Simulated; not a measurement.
# Li2HfO3: from a guess to a relaxed structure

Where does this trial cell of Li2HfO3 go when cell and atoms are let free?

Computed with an electronic-structure code (DFT PBE, scalar-relativistic, plane waves, PAW, unless a step's input says otherwise).

## Step 1: The starting structure

The structure is hexagonal, space group P6/mmm (No. 191). The conventional cell has a = 3.430 Å, b = 3.430 Å, c = 7.811 Å, α = 90.00°, β = 90.00°, γ = 120.00°. Li (site symmetry 6mm) is surrounded by 6 O at 2.17 Å. Hf (site symmetry 6/mmm) has 2 Li at 2.58 Å as nearest neighbours. O (site symmetry mmm) has 4 O at 1.71 Å and 4 Li at 2.17 Å as nearest neighbours.

As a file:

```
Li Hf O
1.0
     3.42990    0.00000    0.00000
    -1.71495    2.97038    0.00000
     0.00000    0.00000    7.81067
Li Hf O
2 1 3
Direct
  0.00000 0.00000 0.16963
  0.00000 0.00000 0.83037
  0.00000 0.00000 0.50000
  0.50000 0.00000 0.00000
  0.00000 0.50000 0.00000
  0.50000 0.50000 0.00000
```

A structure generator made this guess: random cell by space group and Wyckoff sites (P6/mmm, No. 191). Its size is a rough estimate.

## Step 2: A first look at the guess

File input.yaml:

```yaml
crystal:
  lattice:
    - [3.42990361, 0.0, 0.0]
    - [-1.7149518, 2.97038366, 0.0]
    - [0.0, 0.0, 7.81066678]
  atoms:
    - { symbol: Li, position: [0.0, 0.0, 0.16963207] }
    - { symbol: Li, position: [0.0, 0.0, 0.83036793] }
    - { symbol: Hf, position: [0.0, 0.0, 0.5] }
    - { symbol: O, position: [0.5, 0.0, 0.0] }
    - { symbol: O, position: [0.0, 0.5, 0.0] }
    - { symbol: O, position: [0.5, 0.5, 0.0] }
basis:
  ecutwfc: 420
kpoints:
  mp_grid: { grid: [6, 6, 2] }
hamiltonian:
  xc: pbe
scf:
  occupations: { method: gaussian, width: 0.1 }
  lower_state_search: "off"
output:
  forces: true
  stress: true
  eigenvalues: true
```

Launch:

```bash
> dft run input.yaml --threads 1 --pin off --max-ram 2560MiB --backend cpu --events-out ev --progress --plain --runs-dir out
```

The log of the run, cut to the lines that bear on the results:

```text
[...]
SCF converged after 19 iterations
Free energy (F): -17821.127296 eV
[...]
E sigma→0 (E₀):  -17821.105773 eV
Entropy (-TS):   -0.043046 eV (-7.174 meV/atom)
Fermi energy:    8.252312 eV
[...]
--- Forces (eV/Å), atoms counted from 1 ---
  atom   1  Li     0.00000000    -0.00000000    -1.04609531
  atom   2  Li     0.00000000     0.00000000     1.04609531
  atom   3  Hf    -0.00000000     0.00000000     0.00000000
  atom   4  O     -0.00000000     0.00000000     0.00000000
  atom   5  O     -0.00000000    -0.00000000     0.00000000
  atom   6  O     -0.00000000    -0.00000000     0.00000000
[...]
--- Stress (GPa, compression-positive) ---
       14.546183       0.000000       0.000000
        0.000000      14.546183       0.000000
        0.000000       0.000000      16.832127
  P = ⅓ Tr σ = 15.3082 GPa (153.082 kbar)
--- Band table (eV; the first three rows and the last of 14) ---
[...]
```

Run time: 2.6 s. Hardware: 1 thread of Intel Xeon Platinum 8488C (Sapphire Rapids), shared host; peak memory 0.41 GiB.

From the probe: pressure 15.3 GPa, largest force 1.05 eV/Å, gap on this mesh none (metal). A cheap, loose relaxation comes first.

## Step 3: Rough relaxation on the coarse mesh

input.yaml: that of step 2 with these lines changed.

```diff
@@ -25 +25,6 @@
   eigenvalues: true
+relax:
+  adjacent_minimum: "off"
+  f_tol: 0.04
+  max_steps: 70
+  cell: { stress_tol: 0.4 }
```

Launch:

```bash
> dft run input.yaml --threads 1 --pin off --max-ram 2560MiB --backend cpu --events-out ev --progress --plain --runs-dir out
```

The log of the run:

```text
Warning: RAYON_NUM_THREADS=1 ignored (pool sized by the plan → 1); use --threads N
Engine: dft, x86_64-unknown-linux-gnu
Pseudopotentials: kind: paw
Pseudopotential: Li, paw, valence charge 3, recommended cutoff 420 eV (normal), Li.paw
Pseudopotential: Hf, paw, valence charge 26, recommended cutoff 420 eV (normal), Hf.paw
Pseudopotential: O, paw, valence charge 6, recommended cutoff 420 eV (normal), O.paw
Functional definition: PBE
  parameter kappa = 0.804
  parameter beta = 0.06672455060314922
  exchange = pbe_x(kappa = kappa, mu = beta*pi^2/3)
  correlation = pbe_c(beta = beta)
Crystal: 6 atoms, lattice volume = 79.576 Å³
Basis set: ecut = 420 eV, 1563 PW (Γ), exchange–correlation on 48×48×108 points (8 copies of the dense FFT grid, shifted against one another)
Bands: 31, of which v1, the nominal top of the filled ones, is band 25 counted from 1 (24 counted from 0)
Symmetry: 24 space group operations
Space group: P6/mmm (ITA 191), of the structure as read, at distance tolerance 4.3e-5 Å
k-points: 14 of 72
Non-local potential: Li, projectors of the file, l = 0: 3, l = 1: 2, l = 2: 1
Non-local potential: Hf, projectors of the file, l = 0: 3, l = 1: 2, l = 2: 2, l = 3: 3
Non-local potential: O, projectors of the file, l = 0: 2, l = 1: 2, l = 2: 1
PAW form: soft (Blöchl's): semilocal exchange-correlation on the pseudo side does not see the compensation charge
PAW one-centre angular grid: Li, 110 points (default); XC on 64 Gauss nodes
PAW one-centre angular grid: Hf, 590 points (default); XC on 64 Gauss nodes
PAW one-centre angular grid: O, 110 points (default); XC on 64 Gauss nodes
Initial density: superposition of atomic densities (neutral atoms: chi_scale 0, normalization atom), corrected by the library's trained network
Initial wavefunctions: pseudopotential atomic-orbital guess
Functional: x = pbe(κ = 0.804, μ = 0.2195149727645171), c = pbe(β = 0.06672455060314922)
SCF iter   1: F=—  HF=-17821.452646 eV  |F-HF|=—  |Δ(HF+E_count)|=         —  Δρ=2.06e-2  dr2=1.55e0  ethr=1.77e-3  ⟨swp⟩=4.9  Hψ=1479  notcnv=0
preconditioner: auto → Kerker (q_TF=auto, 2.525 Å⁻¹)  [metal: Δε(μ)=0.056 eV  Ē_g=11.533 eV  σ=0.100 eV  W_gap=0.29  n_scr=24 (ndim 8)  ℏωp=25.7 eV  f_vac=0.002  D(μ)=5.75/eV (n_scr^D=50)]
SCF iter   2: F=—  HF=-17821.298611 eV  |F-HF|=—  |Δ(HF+E_count)|=   1.54e-1  Δρ=1.24e-2  dr2=1.01e0  ethr=1.77e-3  ⟨swp⟩=1.9  Hψ=576  notcnv=0  defer=4
SCF iter   3: F=—  HF=-17821.216075 eV  |F-HF|=—  |Δ(HF+E_count)|=   8.25e-2  Δρ=3.80e-2  dr2=2.77e0  ethr=1.77e-3  ⟨swp⟩=2.0  Hψ=494  notcnv=0  defer=6  recentre
SCF iter   4: F=—  HF=-17821.302699 eV  |F-HF|=—  |Δ(HF+E_count)|=   8.66e-2  Δρ=1.76e-2  dr2=1.02e0  ethr=1.77e-3  ⟨swp⟩=2.0  Hψ=614  notcnv=0  defer=1
SCF iter   5: F=—  HF=-17821.228857 eV  |F-HF|=—  |Δ(HF+E_count)|=   7.38e-2  Δρ=1.60e-2  dr2=8.16e-1  ethr=1.77e-3  ⟨swp⟩=1.0  Hψ=537  notcnv=0  defer=1
SCF iter   6: F=—  HF=-17821.202031 eV  |F-HF|=—  |Δ(HF+E_count)|=   2.68e-2  Δρ=1.52e-2  dr2=7.39e-1  ethr=1.63e-3  ⟨swp⟩=1.0  Hψ=431  notcnv=0  defer=1
SCF iter   7: F=—  HF=-17821.298332 eV  |F-HF|=—  |Δ(HF+E_count)|=   9.63e-2  Δρ=1.81e-2  dr2=1.01e0  ethr=1.48e-3  ⟨swp⟩=1.0  Hψ=422  notcnv=0  defer=1
SCF iter   8: F=—  HF=-17821.262015 eV  |F-HF|=—  |Δ(HF+E_count)|=   3.63e-2  Δρ=1.71e-2  dr2=9.11e-1  ethr=1.48e-3  ⟨swp⟩=1.0  Hψ=546  notcnv=0  defer=1
SCF iter   9: F=—  HF=-17821.168172 eV  |F-HF|=—  |Δ(HF+E_count)|=   9.38e-2  Δρ=1.48e-2  dr2=6.42e-1  ethr=1.48e-3  ⟨swp⟩=1.0  Hψ=422  notcnv=0  defer=1
SCF iter  10: F=—  HF=-17821.147925 eV  |F-HF|=—  |Δ(HF+E_count)|=   2.02e-2  Δρ=1.48e-2  dr2=6.72e-1  ethr=1.28e-3  ⟨swp⟩=1.2  Hψ=549  notcnv=0  defer=3
SCF iter  11: F=—  HF=-17821.127402 eV  |F-HF|=—  |Δ(HF+E_count)|=   2.05e-2  Δρ=1.21e-3  dr2=4.17e-4  ethr=1.28e-3  ⟨swp⟩=1.0  Hψ=425  notcnv=0  defer=3
SCF iter  12: F=—  HF=-17821.128142 eV  |F-HF|=—  |Δ(HF+E_count)|=   7.40e-4  Δρ=3.29e-3  dr2=2.89e-2  ethr=8.34e-7  ⟨swp⟩=2.0  Hψ=536  notcnv=0  defer=3
SCF iter  13: F=—  HF=-17821.127659 eV  |F-HF|=—  |Δ(HF+E_count)|=   4.83e-4  Δρ=2.03e-3  dr2=1.22e-2  ethr=8.34e-7  ⟨swp⟩=2.0  Hψ=643  notcnv=0  defer=3
SCF iter  14: F=—  HF=-17821.127347 eV  |F-HF|=—  |Δ(HF+E_count)|=   3.12e-4  Δρ=4.11e-4  dr2=4.68e-4  ethr=8.34e-7  ⟨swp⟩=1.4  Hψ=528  notcnv=0  defer=3
SCF iter  15: F=—  HF=-17821.127440 eV  |F-HF|=—  |Δ(HF+E_count)|=   9.26e-5  Δρ=1.10e-3  dr2=3.72e-3  ethr=8.34e-7  ⟨swp⟩=1.0  Hψ=434  notcnv=0  defer=3  recentre
SCF iter  16: F=—  HF=-17821.127412 eV  |F-HF|=—  |Δ(HF+E_count)|=   2.74e-5  Δρ=9.03e-4  dr2=2.63e-3  ethr=8.34e-7  ⟨swp⟩=1.0  Hψ=425  notcnv=0  defer=3
SCF iter  17: F=—  HF=-17821.127341 eV  |F-HF|=—  |Δ(HF+E_count)|=   7.17e-5  Δρ=4.80e-5  dr2=3.07e-6  ethr=8.34e-7  ⟨swp⟩=1.0  Hψ=425  notcnv=0  defer=3
SCF iter  18: F=—  HF=-17821.127296 eV  |F-HF|=—  |Δ(HF+E_count)|=   4.48e-5  Δρ=8.89e-6  dr2=1.00e-7  ethr=6.15e-9  ⟨swp⟩=2.7  Hψ=776  notcnv=0  defer=3
SCF iter  19: F=-17821.127296 eV  HF=-17821.127296 eV  |F-HF|=4.09e-8  |Δ(HF+E_count)|=   8.03e-9  Δρ=3.68e-6  dr2=1.37e-8  ethr=2.00e-10  ⟨swp⟩=6.1  Hψ=1463  notcnv=0
SCF 1 converged in 19 iterations: F = -17821.127296 eV  dr2 = 1.37e-8
relax step   1: F+E_penalty+E_count = -17821.12729575 eV  Δ(F+E_penalty+E_count) = +0.000e0 eV  max|allowed force component| = 1.046e0 eV/Å  Δτ_max = 0.0000 Å  P = +15.308 GPa  Ω = 79.576 Å³  (19 SCF iters, dr2 threshold 1.00e-7 eV, accepted)
[... from here on, the SCF cycles and remarks between the steps are left out ...]
relax step   2: F+E_penalty+E_count = -17821.79431838 eV  Δ(F+E_penalty+E_count) = -6.670e-1 eV  max|allowed force component| = 5.392e-1 eV/Å  Δτ_max = 0.1005 Å  P = +8.148 GPa  Ω = 86.831 Å³  energy of the carried Pulay correction = -2.012e-2 eV  (13 SCF iters, dr2 threshold 6.00e-7 eV, accepted)
relax step   3: F+E_penalty+E_count = -17822.13570531 eV  Δ(F+E_penalty+E_count) = -3.414e-1 eV  max|allowed force component| = 2.442e-1 eV/Å  Δτ_max = 0.1230 Å  P = +1.295 GPa  Ω = 96.256 Å³  energy of the carried Pulay correction = -4.379e-2 eV  (20 SCF iters, dr2 threshold 6.00e-7 eV, accepted)
relax step   4: F+E_penalty+E_count = -17822.15782973 eV  Δ(F+E_penalty+E_count) = -2.212e-2 eV  max|allowed force component| = 8.099e-2 eV/Å  Δτ_max = 0.0538 Å  P = -0.222 GPa  Ω = 99.118 Å³  energy of the carried Pulay correction = -5.049e-2 eV  (13 SCF iters, dr2 threshold 6.00e-7 eV, accepted)
relax step   5: F+E_penalty+E_count = -17822.15904786 eV  Δ(F+E_penalty+E_count) = -1.218e-3 eV  max|allowed force component| = 1.419e-3 eV/Å  Δτ_max = 0.0148 Å  P = -0.050 GPa  Ω = 99.157 Å³  energy of the carried Pulay correction = -5.058e-2 eV  (8 SCF iters, dr2 threshold 4.10e-7 eV, accepted)
relax step   6: F+E_penalty+E_count = -17822.34653033 eV  Δ(F+E_penalty+E_count) = -1.875e-1 eV  max|allowed force component| = 1.319e-3 eV/Å  Δτ_max = 0.0000 Å  P = +2.341 GPa  Ω = 99.157 Å³  stress off target by 3.67e0 GPa  SCF on the basis re-selected at this cell (its energy is not comparable with the rows above)  (9 SCF iters)
relax step   7: F+E_penalty+E_count = -17822.39420284 eV  Δ(F+E_penalty+E_count) = -4.767e-2 eV  max|allowed force component| = 1.410e-2 eV/Å  Δτ_max = 0.0223 Å  P = +0.977 GPa  Ω = 103.287 Å³  energy of the carried Pulay correction = -1.276e-2 eV  (14 SCF iters, dr2 threshold 6.00e-7 eV, accepted)
relax step   8: F+E_penalty+E_count = -17822.39810475 eV  Δ(F+E_penalty+E_count) = -3.902e-3 eV  max|allowed force component| = 7.870e-3 eV/Å  Δτ_max = 0.0370 Å  P = +0.150 GPa  Ω = 108.158 Å³  energy of the carried Pulay correction = -3.439e-2 eV  (14 SCF iters, dr2 threshold 6.00e-7 eV, accepted)
relax step   9: F+E_penalty+E_count = -17822.45025315 eV  Δ(F+E_penalty+E_count) = -5.215e-2 eV  max|allowed force component| = 8.388e-3 eV/Å  Δτ_max = 0.0000 Å  P = +0.423 GPa  Ω = 108.158 Å³  stress off target by 7.22e-1 GPa  SCF on the basis re-selected at this cell (its energy is not comparable with the rows above)  (9 SCF iters)
relax step  10: F+E_penalty+E_count = -17822.44984782 eV  Δ(F+E_penalty+E_count) = +4.053e-4 eV  max|allowed force component| = 6.836e-3 eV/Å  Δτ_max = 0.0108 Å  P = +0.100 GPa  Ω = 109.943 Å³  energy of the carried Pulay correction = -4.915e-3 eV  (10 SCF iters, dr2 threshold 6.00e-7 eV, accepted)
relax step  11: F+E_penalty+E_count = -17822.45527008 eV  Δ(F+E_penalty+E_count) = -5.422e-3 eV  max|allowed force component| = 6.599e-3 eV/Å  Δτ_max = 0.0000 Å  P = +0.122 GPa  Ω = 109.943 Å³  stress off target by 3.04e-1 GPa  SCF on the basis re-selected at this cell (its energy is not comparable with the rows above)  (6 SCF iters)
basis re-selected at this cell: Δ(F+E_penalty+E_count) = -5.422e-3 eV, ΔP = +0.023 GPa vs the last step (what re-selecting the basis moved, of the pressure what is left beyond the Pulay correction that the steps carried, after the strain that the cell walked since its last selection, with what the two solves' SCF thresholds leave and, on support functions, any second-order correction that the steps lacked; it is no measure of the basis error at this ecutwfc). This SCF's stress stands 3.04e-1 GPa from its target on what of the cell is left free (relax.cell.stress_tol is 4.00e-1 GPa) and its largest allowed force component is 6.60e-3 eV/Å (relax.f_tol is 4.00e-2 eV/Å): within both
SCF converged after 6 iterations
Free energy (F): -17822.455270 eV
Harris-Foulkes:  -17822.455270 eV  (|F-HF|=5.64e-10)
Internal energy: -17822.386449 eV  (E = F + TS)
E sigma→0 (E₀):  -17822.420859 eV
Entropy (-TS):   -0.068821 eV (-11.470 meV/atom)
Fermi energy:    4.877502 eV
--- Per-component energies (eV) ---
  E_band       = -616.472049
  E_kinetic    = 975.347504
  E_local      = -9594.716645  (includes V_loc(G=0)·N_el)
  E_nonlocal   = -1167.091472
  E_hartree    = 4218.589150
  E_xc         = -536.235483
  E_vxc        = -567.298056  (∫ρ·V_xc dr)
  E_paw        = -7436.910841  (= ΣΔE_a)
  E_vpaw       = 1300.098871  (= ΣTr[D̂ρ^β])
  E_aug_tail   = 0.006564  (compensation charges beyond the density's cutoff)
  E_ewald      = -4281.375224
  E_smearing   = -0.068821  (= −TS)
  E_closure    = -0.000000  (closes the sum)
  Σ components = -17822.455270   (vs F -17822.455270, Δ=0.00e0)
--- Forces (eV/Å), atoms counted from 1 ---
  atom   1  Li     0.00000000    -0.00000000    -0.00659920
  atom   2  Li    -0.00000000     0.00000000     0.00659920
  atom   3  Hf     0.00000000     0.00000000     0.00000000
  atom   4  O      0.00000000     0.00000000     0.00000000
  atom   5  O     -0.00000000     0.00000000     0.00000000
  atom   6  O      0.00000000     0.00000000     0.00000000
  max |Σ_I F_I| component: 8.67e-19 eV/Å
--- Stress (GPa, compression-positive) ---
        0.031557       0.000000      -0.000000
        0.000000       0.031557      -0.000000
       -0.000000      -0.000000       0.303861
  P = ⅓ Tr σ = 0.1223 GPa (1.223 kbar)
--- Band table (eV; the first three rows and the last of 14) ---
  k-point 0: bands = ["-58.5299", "-41.0670", "-41.0160", "-27.1703", "-26.9498", "-26.9498", "-17.6162", "-10.7708", "-10.7708", "-8.5332", "-8.5126", "-8.5126", "-8.4882", "-8.4882", "-8.4878", "-8.4689", "-4.8304", "-1.8389", "-1.8389", "-1.2633", "0.5654", "3.6865", "3.6865", "4.5634", "4.8261", "5.9052", "5.9052", "7.0047", "7.2101", "7.2101", "8.4451"]
[... 3 lines left out ...]
--- Relaxed structure (8 steps of the walk, 8 accepted, 3 SCFs on fresh bases) ---
  F+E_penalty+E_count = -17822.45527008 eV   max|allowed force component| = 6.599e-3 eV/Å   (the final SCF, on the basis selected at the relaxed cell)
  cell:  # Å, volume = 109.9425 Å³
    - [3.671753418222084, -3.090302542792041e-9, -1.4748198495924285e-26]
    - [-1.8358767064347616, 3.1798317381578243, 1.517547304029957e-17]
    - [5.595699546977818e-33, 3.990412575632059e-17, 9.416466503271204]
  atoms:
    - { symbol: Li, position: [-1.1278193894748471e-18, -2.255638782237893e-18, 0.12327296847428458] }
    - { symbol: Li, position: [1.1278193894748502e-18, 2.255638782237893e-18, 0.8767270315257154] }
    - { symbol: Hf, position: [-5.3926038442842604e-33, 0.0, 0.5] }
    - { symbol: O, position: [0.5, -4.645201385646151e-37, 3.701612006670036e-20] }
    - { symbol: O, position: [-5.2882702645311745e-36, 0.5, 3.70161200667005e-20] }
    - { symbol: O, position: [0.5, 0.4999999999999999, 3.701612006670079e-20] }
```

Wall time 27 s (1 thread of Intel Xeon Platinum 8488C (Sapphire Rapids), shared host); peak memory 0.47 GiB.

Step by step:

| step | E - E(step 1) (eV/cell) | largest force component (eV/Å) | pressure (GPa) | volume (Å³) |
| --- | --- | --- | --- | --- |
| 1 | 0.0000 | 1.0461 | 15.31 | 79.58 |
| 2 | -0.6670 | 0.5392 | 8.15 | 86.83 |
| 3 | -1.0084 | 0.2442 | 1.30 | 96.26 |
| 4 | -1.0305 | 0.0810 | -0.22 | 99.12 |
| 5 | -1.0318 | 0.0014 | -0.05 | 99.16 |
| 6 | -1.2192 | 0.0013 | 2.34 | 99.16 |
| 7 | -1.2669 | 0.0141 | 0.98 | 103.29 |
| 8 | -1.2708 | 0.0079 | 0.15 | 108.16 |
| 9 | -1.3230 | 0.0084 | 0.42 | 108.16 |
| 10 | -1.3226 | 0.0068 | 0.10 | 109.94 |
| 11 | -1.3280 | 0.0066 | 0.12 | 109.94 |

Step 1 is the start. Steps 6, 9, 11 each repeat the geometry before them on a plane-wave basis chosen anew, so the energy can jump there without any move.

|  | before | after | change |
| --- | --- | --- | --- |
| a (Å) | 3.430 | 3.672 | +7.1 % |
| b (Å) | 3.430 | 3.672 | +7.1 % |
| c (Å) | 7.811 | 9.416 | +20.6 % |
| volume (Å³/atom) | 13.26 | 18.32 | +38.2 % |
| shortest distance (Å) | 1.715 | 1.836 | +7.1 % |
| space group (0.01 Å) | P6/mmm | P6/mmm | same |

Forces and stress were held to the start's 24 operations: a distortion of lower symmetry was not tested.

(Part 1 of 2 ends here.)
